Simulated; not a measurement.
# Sn3H: a trial structure relaxed, part 3 of 3

Aim: relax Sn3H from this start, Ni3Sn (D0_19) type (P6_3/mmc, No. 194), and see where it ends.

DFT PBE, scalar-relativistic, plane waves, PAW. The steps go on from the part before.

## (5) Changing settings: ecutwfc 700 eV, lower_state_search standard

Input file input.yaml:

```yaml
crystal:
  lattice:
    - [6.3818984603, 0.0, 0.0]
    - [-3.1909492301, 5.526886191, 0.0]
    - [0.0, 0.0, 5.1541453915]
  atoms:
    - { symbol: Sn, position: [0.8292604116, 0.6585208232, 0.25] }
    - { symbol: Sn, position: [0.1707395884, 0.8292604116, 0.75] }
    - { symbol: Sn, position: [0.3414791768, 0.1707395884, 0.25] }
    - { symbol: Sn, position: [0.1707395884, 0.3414791768, 0.75] }
    - { symbol: Sn, position: [0.8292604116, 0.1707395884, 0.25] }
    - { symbol: Sn, position: [0.6585208232, 0.8292604116, 0.75] }
    - { symbol: H, position: [0.3333333333, 0.6666666667, 0.25] }
    - { symbol: H, position: [0.6666666667, 0.3333333333, 0.75] }
basis:
  ecutwfc: "700 eV"
kpoints:
  mp_grid: { grid: [6, 6, 8] }
hamiltonian:
  xc: pbe
scf:
  occupations: { method: gaussian, width: 0.1 }
  lower_state_search: standard
output:
  forces: true
  eigenvalues: true
  stress: true
```

Command:

```
> dft run input.yaml --threads 1 --pin off --max-ram 2560MiB --backend cpu --events-out ev --progress --plain --runs-dir out
```

Standard output, cut to the lines that bear on the results:

```text
Warning: RAYON_NUM_THREADS=1 ignored (pool sized by the plan → 1); use --threads N
[...]
Pseudopotentials: kind: paw
Pseudopotential: Sn, paw, valence charge 14, recommended cutoff 420 eV (normal), Sn.paw
Pseudopotential: H, paw, valence charge 1, recommended cutoff 420 eV (normal), H.paw
Functional definition: PBE
[...]
Crystal: 8 atoms, lattice volume = 181.797 Å³
[...]
  atom   5  Sn    -0.00175249     0.00101180     0.00000000
  atom   6  Sn    -0.00175249    -0.00101180     0.00000000
  atom   7  H     -0.00000000     0.00000000     0.00000000
  atom   8  H     -0.00000000     0.00000000     0.00000000
[...]
--- Stress (GPa, compression-positive) ---
       -0.013751      -0.000000       0.000000
       -0.000000      -0.013751       0.000000
        0.000000       0.000000      -0.025095
  P = ⅓ Tr σ = -0.0175 GPa (-0.175 kbar)
--- Band table (eV; the first three rows and the last of 35) ---
[...]
```

Wall time 59 s (1 thread of Intel Xeon Platinum 8259CL at 2.50GHz (Skylake/Cascade Lake), shared host); peak memory 0.87 GiB.

```tsv
run	ending	energy change	pressure (GPa)	gap (eV)	force (eV/Å)	cycles	time
step 4	converged	0	0.0	0.00	0.00	-	3.9 min
variant	converged	-1.2 meV/atom	0.0	0.00	0.00	7	59 s
```

Changing the cutoff and search for lower states moves the energy by -1.2 meV/atom.

## (6) Results

What follows sums up all 3 parts. Changes of volume or cell count from the first structure of part 1.

Formation energies count from the elements, computed with the same settings in runs not shown here.

| quantity | value |
| --- | --- |
| cell | a = 6.382 Å, b = 6.382 Å, c = 5.154 Å, α = 90.00°, β = 90.00°, γ = 120.00° |
| space group | P6_3/mmc (No. 194) |
| volume | 22.72 Å³/atom |
| gap on the mesh | none (metal) |
| formation energy from the elements | +0.469 eV/atom |

What this shows: The space group stayed P6_3/mmc, and from the first guess the volume went from 21.11 to 22.72 Å³/atom. The formation energy of +0.47 eV/atom is positive, so the elements lie lower than this structure; another structure of the compound can lie lower.
